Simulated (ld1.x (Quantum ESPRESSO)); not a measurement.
# Ag: generating and testing an RRKJ potential, part 2 of 2

Aim: build the potential from the settings below, then test how well it stands in for the atom: other configurations, scattering, ghost states and the plane-wave cutoff that it needs.

ld1.x (Quantum ESPRESSO) 7.5; PBE, scalar-relativistic. The steps go on from the part before.

**3. Configuration tests**

Ag.test.in reads:

```
 &input
   title='Ag', zed=47., rel=1, dft='PBE', iswitch=2,
   config='[Kr] 4d10 5s1 5p0'
 /
 &test
   file_pseudo='Ag.UPF', nconf=8,
   configts(1)='4d10 5s1 5p0',
   configts(2)='4d10 5s0 5p0',
   configts(3)='4d9 5s0 5p0',
   configts(4)='4d8 5s0 5p0',
   configts(5)='4d10 5s0.5 5p0',
   configts(6)='4d10 5s0 5p1',
   configts(7)='4d9 5s2 5p0',
   configts(8)='4d9 5s1 5p0'
 /
```

Started as:

```console
$ ld1.x < Ag.test.in > Ag.test.out
```

Ag.test.out, the pseudopotential blocks, each with the warnings that came before it:

```text
     ---------------------- Testing the pseudopotential ----------------------

     Ag
     scalar relativistic calculation

     atomic number is 47.00   valence charge is 11.00
     dft =PBE   lsd =0 sic =0 latt =0  beta=0.20 tr2=1.0E-14
     mesh =1237 r(mesh) =  99.46963 xmin = -7.00 dx = 0.01250

     n l     nl             e AE (Ry)        e PS (Ry)    De AE-PS (Ry)
     3 2     4D   1(10.00)       -0.54707       -0.54707        0.00000
     1 0     5S   1( 1.00)       -0.32373       -0.32374        0.00000
     2 1     5P   1( 0.00)       -0.05415       -0.05415       -0.00000

     eps = 7.2E-15  iter = 26

     Etot =  -10632.075544 Ry,   -5316.037772 Ha, -144656.757108 eV
     Etotps =   -73.734419 Ry,     -36.867210 Ha,   -1003.207878 eV

     Ekin =      64.678277 Ry,      32.339138 Ha,     879.992783 eV
     Encl =    -198.731275 Ry,     -99.365638 Ha,   -2703.876743 eV
     Ehrt =      71.358104 Ry,      35.679052 Ha,     970.876460 eV
     Ecxc =     -11.512393 Ry,      -5.756197 Ha,    -156.634088 eV
     Epseu=       0.472869 Ry,       0.236434 Ha,       6.433710 eV

     ---------------------- End of pseudopotential test ----------------------

     Warning: n=2, l=1 expected 0 nodes, found 1
     ---------------------- Testing the pseudopotential ----------------------

     Ag
     scalar relativistic calculation

     atomic number is 47.00   valence charge is 11.00
     dft =PBE   lsd =0 sic =0 latt =0  beta=0.20 tr2=1.0E-14
     mesh =1237 r(mesh) =  99.46963 xmin = -7.00 dx = 0.01250

     n l     nl             e AE (Ry)        e PS (Ry)    De AE-PS (Ry)
     3 2     4D   1(10.00)       -1.14941       -1.14640       -0.00301
     1 0     5S   1( 0.00)       -0.82952       -0.82762       -0.00191
     2 1     5P   1( 0.00)       -0.46274       -0.46274        0.00000

     eps = 3.0E-15  iter = 14

     Etot =  -10631.505396 Ry,   -5315.752698 Ha, -144648.999851 eV
     Etotps =   -73.164885 Ry,     -36.582443 Ha,    -995.458973 eV
     dEtot_ae =       0.570148 Ry
     dEtot_ps =       0.569534 Ry,   Delta E=       0.000614 Ry

     Ekin =      65.497529 Ry,      32.748765 Ha,     891.139285 eV
     Encl =    -192.506853 Ry,     -96.253427 Ha,   -2619.189169 eV
     Ehrt =      65.012968 Ry,      32.506484 Ha,     884.546489 eV
     Ecxc =     -11.168529 Ry,      -5.584264 Ha,    -151.955578 eV

     ---------------------- End of pseudopotential test ----------------------

     ---------------------- Testing the pseudopotential ----------------------

     Ag
     scalar relativistic calculation

     atomic number is 47.00   valence charge is 11.00
     dft =PBE   lsd =0 sic =0 latt =0  beta=0.20 tr2=1.0E-14
     mesh =1237 r(mesh) =  99.46963 xmin = -7.00 dx = 0.01250

     n l     nl             e AE (Ry)        e PS (Ry)    De AE-PS (Ry)
     3 2     4D   1( 9.00)       -2.12347       -2.12606        0.00259
     1 0     5S   1( 0.00)       -1.52825       -1.52241       -0.00583  !
     2 1     5P   1( 0.00)       -1.05448       -1.05448        0.00000

     eps = 1.5E-15  iter = 12

     Etot =  -10629.880051 Ry,   -5314.940025 Ha, -144626.885902 eV
     Etotps =   -71.540210 Ry,     -35.770105 Ha,    -973.354137 eV
     dEtot_ae =       2.195493 Ry
     dEtot_ps =       2.194209 Ry,   Delta E=       0.001284 Ry

     Ekin =      63.311512 Ry,      31.655756 Ha,     861.397003 eV
     Encl =    -180.027383 Ry,     -90.013692 Ha,   -2449.397332 eV
     Ehrt =      55.440321 Ry,      27.720160 Ha,     754.303988 eV
     Ecxc =     -10.264659 Ry,      -5.132329 Ha,    -139.657796 eV

     ---------------------- End of pseudopotential test ----------------------

     ---------------------- Testing the pseudopotential ----------------------

     Ag
     scalar relativistic calculation

     atomic number is 47.00   valence charge is 11.00
     dft =PBE   lsd =0 sic =0 latt =0  beta=0.20 tr2=1.0E-14
     mesh =1237 r(mesh) =  99.46963 xmin = -7.00 dx = 0.01250

     n l     nl             e AE (Ry)        e PS (Ry)    De AE-PS (Ry)
     3 2     4D   1( 8.00)       -3.21492       -3.22997        0.01505  !
     1 0     5S   1( 0.00)       -2.31048       -2.30307       -0.00741  !
     2 1     5P   1( 0.00)       -1.74292       -1.74292        0.00000

     eps = 1.2E-16  iter = 12

     Etot =  -10627.219911 Ry,   -5313.609956 Ha, -144590.692866 eV
     Etotps =   -68.871468 Ry,     -34.435734 Ha,    -937.044058 eV
     dEtot_ae =       4.855632 Ry
     dEtot_ps =       4.862951 Ry,   Delta E=      -0.007319 Ry

     Ekin =      60.078820 Ry,      30.039410 Ha,     817.413981 eV
     Encl =    -165.480602 Ry,     -82.740301 Ha,   -2251.478283 eV
     Ehrt =      45.746564 Ry,      22.873282 Ha,     622.413707 eV
     Ecxc =      -9.216250 Ry,      -4.608125 Ha,    -125.393464 eV

     ---------------------- End of pseudopotential test ----------------------

     ---------------------- Testing the pseudopotential ----------------------

     Ag
     scalar relativistic calculation

     atomic number is 47.00   valence charge is 11.00
     dft =PBE   lsd =0 sic =0 latt =0  beta=0.20 tr2=1.0E-14
     mesh =1237 r(mesh) =  99.46963 xmin = -7.00 dx = 0.01250

     n l     nl             e AE (Ry)        e PS (Ry)    De AE-PS (Ry)
     3 2     4D   1(10.00)       -0.83550       -0.83429       -0.00121
     1 0     5S   1( 0.50)       -0.56705       -0.56644       -0.00061
     2 1     5P   1( 0.00)       -0.24582       -0.29203        0.04620  !

     eps = 9.1E-15  iter = 24

     Etot =  -10631.853820 Ry,   -5315.926910 Ha, -144653.740400 eV
     Etotps =   -73.512775 Ry,     -36.756387 Ha,   -1000.192255 eV
     dEtot_ae =       0.221724 Ry
     dEtot_ps =       0.221644 Ry,   Delta E=       0.000080 Ry

     Ekin =      65.055942 Ry,      32.527971 Ha,     885.131176 eV
     Encl =    -195.748496 Ry,     -97.874248 Ha,   -2663.293972 eV
     Ehrt =      68.252895 Ry,      34.126447 Ha,     928.627939 eV
     Ecxc =     -11.346020 Ry,      -5.673010 Ha,    -154.370464 eV
     Epseu=       0.272905 Ry,       0.136453 Ha,       3.713065 eV

     ---------------------- End of pseudopotential test ----------------------

     BEWARE! Errors in PS-KS equations
     Warning: n=3, l=2 expected 0 nodes, found 1
     ---------------------- Testing the pseudopotential ----------------------

     Ag
     scalar relativistic calculation

     atomic number is 47.00   valence charge is 11.00
     dft =PBE   lsd =0 sic =0 latt =0  beta=0.20 tr2=1.0E-14
     mesh =1237 r(mesh) =  99.46963 xmin = -7.00 dx = 0.01250

     n l     nl             e AE (Ry)        e PS (Ry)    De AE-PS (Ry)
     3 2     4D   1(10.00)       -0.69327       -1.14640        0.45314  !
     1 0     5S   1( 0.00)       -0.42303       -0.54993        0.12691  !
     2 1     5P   1( 1.00)       -0.12424       -0.00000       -0.12424  !

     eps = 4.2E-15  iter = 54

     Etot =  -10631.791410 Ry,   -5315.895705 Ha, -144652.891267 eV
     Etotps =   -73.164885 Ry,     -36.582442 Ha,    -995.458967 eV
     dEtot_ae =       0.284134 Ry
     dEtot_ps =       0.569534 Ry,   Delta E=      -0.285400 Ry

     Ekin =      65.497529 Ry,      32.748765 Ha,     891.139283 eV
     Encl =    -192.506852 Ry,     -96.253426 Ha,   -2619.189156 eV
     Ehrt =      65.012967 Ry,      32.506484 Ha,     884.546482 eV
     Ecxc =     -11.168529 Ry,      -5.584264 Ha,    -151.955577 eV

     ---------------------- End of pseudopotential test ----------------------

     ---------------------- Testing the pseudopotential ----------------------

     Ag
     scalar relativistic calculation

     atomic number is 47.00   valence charge is 11.00
     dft =PBE   lsd =0 sic =0 latt =0  beta=0.20 tr2=1.0E-14
     mesh =1237 r(mesh) =  99.46963 xmin = -7.00 dx = 0.01250

     n l     nl             e AE (Ry)        e PS (Ry)    De AE-PS (Ry)
     3 2     4D   1( 9.00)       -0.78718       -0.79448        0.00730  !
     1 0     5S   1( 2.00)       -0.40805       -0.40711       -0.00094
     2 1     5P   1( 0.00)       -0.09034       -0.09034        0.00000

     eps = 1.4E-15  iter = 22

     Etot =  -10631.775891 Ry,   -5315.887945 Ha, -144652.680124 eV
     Etotps =   -73.431055 Ry,     -36.715528 Ha,    -999.080405 eV
     dEtot_ae =       0.299653 Ry
     dEtot_ps =       0.303364 Ry,   Delta E=      -0.003711 Ry

     Ekin =      61.973119 Ry,      30.986559 Ha,     843.187234 eV
     Encl =    -194.213065 Ry,     -97.106533 Ha,   -2642.403366 eV
     Ehrt =      68.765032 Ry,      34.382516 Ha,     935.595924 eV
     Ecxc =     -11.110924 Ry,      -5.555462 Ha,    -151.171817 eV
     Epseu=       1.154783 Ry,       0.577391 Ha,      15.711620 eV

     ---------------------- End of pseudopotential test ----------------------

     ---------------------- Testing the pseudopotential ----------------------

     Ag
     scalar relativistic calculation

     atomic number is 47.00   valence charge is 11.00
     dft =PBE   lsd =0 sic =0 latt =0  beta=0.20 tr2=1.0E-14
     mesh =1237 r(mesh) =  99.46963 xmin = -7.00 dx = 0.01250

     n l     nl             e AE (Ry)        e PS (Ry)    De AE-PS (Ry)
     3 2     4D   1( 9.00)       -1.41433       -1.41974        0.00541  !
     1 0     5S   1( 1.00)       -0.93802       -0.93575       -0.00228
     2 1     5P   1( 0.00)       -0.53653       -0.53653        0.00000

     eps = 8.7E-15  iter = 20

     Etot =  -10631.108892 Ry,   -5315.554446 Ha, -144643.605148 eV
     Etotps =   -72.765426 Ry,     -36.382713 Ha,    -990.024050 eV
     dEtot_ae =       0.966651 Ry
     dEtot_ps =       0.968993 Ry,   Delta E=      -0.002342 Ry

     Ekin =      62.554094 Ry,      31.277047 Ha,     851.091805 eV
     Encl =    -187.562886 Ry,     -93.781443 Ha,   -2551.923066 eV
     Ehrt =      62.221280 Ry,      31.110640 Ha,     846.563638 eV
     Ecxc =     -10.703297 Ry,      -5.351648 Ha,    -145.625771 eV
     Epseu=       0.725383 Ry,       0.362692 Ha,       9.869343 eV

     ---------------------- End of pseudopotential test ----------------------
```

1 test gave no usable energy difference (4d10 5s0 5p1).

The tests as a table, with energies relative to 4d10 5s1 5p0. A star marks tests that logged a warning. The frozen-core shift comes from a second all-electron run, not shown, with the core orbitals held at their reference shape; it is that run's ΔE less the relaxed one.

| valence configuration | charge | ΔE all-electron (eV) | error AE − PS (meV) | frozen-core shift (meV) |
| --- | --- | --- | --- | --- |
| 4d10 5s0 5p0 * | +1 | 7.757 | +8.4 | +3.4 |
| 4d9 5s0 5p0 | +2 | 29.871 | +17 | +53 |
| 4d8 5s0 5p0 | +3 | 66.064 | -100 | +328 |
| 4d10 5s0.5 5p0 | +0.5 | 3.017 | +1.1 | +1.2 |
| 4d9 5s2 5p0 | 0 | 4.077 | -50 | +40 |
| 4d9 5s1 5p0 | +1 | 13.152 | -32 | +40 |

**4. Does it scatter like the atom?**

Taken from the files of the generation run. The phase is arctan(r·u′/u) with u = r·R, unwrapped, with energies in Ry. A pole is an energy at which the radial function vanishes at the test radius. The pseudo phase is shifted by a multiple of π to meet the all-electron one at the reference energy. Levels narrower than the energy grid can be missing from the poles. The last column is the largest difference on the grid between −1 and +1 Ry.

| channel | radius (bohr) | reference (Ry) | poles AE | poles PS | window around the reference with phases within 0.05 rad (Ry) | largest difference near zero (rad) |
| --- | --- | --- | --- | --- | --- | --- |
| s | 2.84 | -0.32 | 1.19 | 1.15 | below 2.5 | 0.005 |
| p | 2.84 | -0.05 | 2.28 | -2.20, 2.20 | -2.2 to 3.8 | 0.004 |
| d | 2.84 | -0.55 | -0.40, 4.32 | -0.40, 4.48 | below 1.4 | 0.009 |

Phases (rad) along the scan:

```
E (Ry)    d AE    d PS    p AE    p PS
 -3.00   1.372   1.372   1.358   4.493
 -2.52   1.353   1.353   1.335   4.465
 -2.04   1.328   1.328   1.305   1.318
 -1.56   1.287   1.287   1.260   1.263
 -1.08   1.191   1.191   1.189   1.189
 -0.60  -0.657  -0.657   1.050   1.050
 -0.12  -1.756  -1.755   0.689   0.689
  0.36  -1.892  -1.889  -0.383  -0.384
  0.84  -2.054  -2.045  -1.148  -1.152
  1.32  -2.421  -2.386  -1.391  -1.396
  1.80  -3.420  -3.323  -1.502  -1.509
  2.28  -4.198  -4.150  -1.571  -1.581
  2.76  -4.461  -4.437  -1.624  -1.639
  3.24  -4.581  -4.564  -1.673  -1.697
  3.72  -4.651  -4.637  -1.728  -1.773
  4.20  -4.701  -4.688  -1.803  -1.905
  4.68  -4.742  -4.728  -1.932  -2.262
```

**5. Cutoff and ghost test in a Bessel basis**

A separate test, outside the generator: the pseudo-atom's Hamiltonian at the reference potential is diagonalised in spherical Bessel functions j_l(qr) that vanish at 20 bohr, with q² up to the cutoff.

All-electron valence levels (Ry): 5s -0.3237, 5p -0.0541, 4d -0.5471. The lowest levels of each channel (Ry) by cutoff; the last column sums, over occupied levels, occupation times the distance from the level at 400 Ry. A positive value at high cutoff is not a bound level.

```
cutoff (Ry)     s #1     s #2     p #1     p #2     d #1    f #1  Σ f·Δε (mRy)
          8  -0.6505  -0.1841  -0.0541   0.0555   0.0576  0.1106        6186.6
         18  -5.1593  -0.3211  -0.5839  -0.0540  -0.0716  0.1106        4757.6
         30  -6.1732  -0.3237  -1.9135  -0.0541  -0.4055  0.1106        1416.0
         50  -6.2969  -0.3237  -2.2119  -0.0541  -0.5448  0.1106          22.8
         55  -6.2970  -0.3237  -2.2152  -0.0541  -0.5464  0.1106           7.0
         70  -6.2979  -0.3237  -2.2161  -0.0541  -0.5469  0.1106           1.3
         90  -6.2988  -0.3237  -2.2168  -0.0541  -0.5470  0.1106           0.6
        110  -6.2989  -0.3237  -2.2171  -0.0541  -0.5471  0.1106           0.2
        400  -6.2989  -0.3237  -2.2171  -0.0541  -0.5471  0.1106           0.0
```

The sum stays within 10 mRy from 55 Ry and within 1 mRy from 90 Ry. The sum leaves out empty levels, which can need more. Ghost test: ghost states, bound below the all-electron valence or empty levels of the same l: s at -85.7 eV, p at -30.2 eV.

**6. Summary of results**

This closing draws on all 2 parts.

| quantity | value |
| --- | --- |
| cutoffs for 10 and 1 mRy, occupied levels | 55 Ry and 90 Ry |
| bound ghosts | s at -85.70 eV, p at -30.17 eV |
| largest test error (AE − PS) | -100 meV, for 4d8 5s0 5p0 (1 test unsolved) |
| largest phase difference near zero energy, channels read | 0.009 rad |

**Reading.** A bound ghost (s, p) makes it unfit for use: electrons can fall into a state that the atom doesn't have. The worst unpolarised test, 4d8 5s0 5p0, is off by 100 meV on 66.1 eV; by total energies transferability rates as fair where solved. That test lies far up in energy; among those under 40 eV, nearer to bonding, the largest error is 50 meV. Of the tests 1 gave no usable energy difference, which is a warning in itself. The potential is of middling hardness: the looser tolerance needs 55 Ry. The slowest occupied level is 4d: taken alone it needs 55 Ry to come within 1 mRy, against 21 Ry for 5s. Near zero energy the phases of the channels with partial waves agree within 0.009 rad. These are tests on the free atom; a crystal test is still owed.

Time and hardware: the run behind this took 2.9 s (wall time) on one thread of Arm Neoverse V2. The machine was shared with other jobs, which can slow a run.
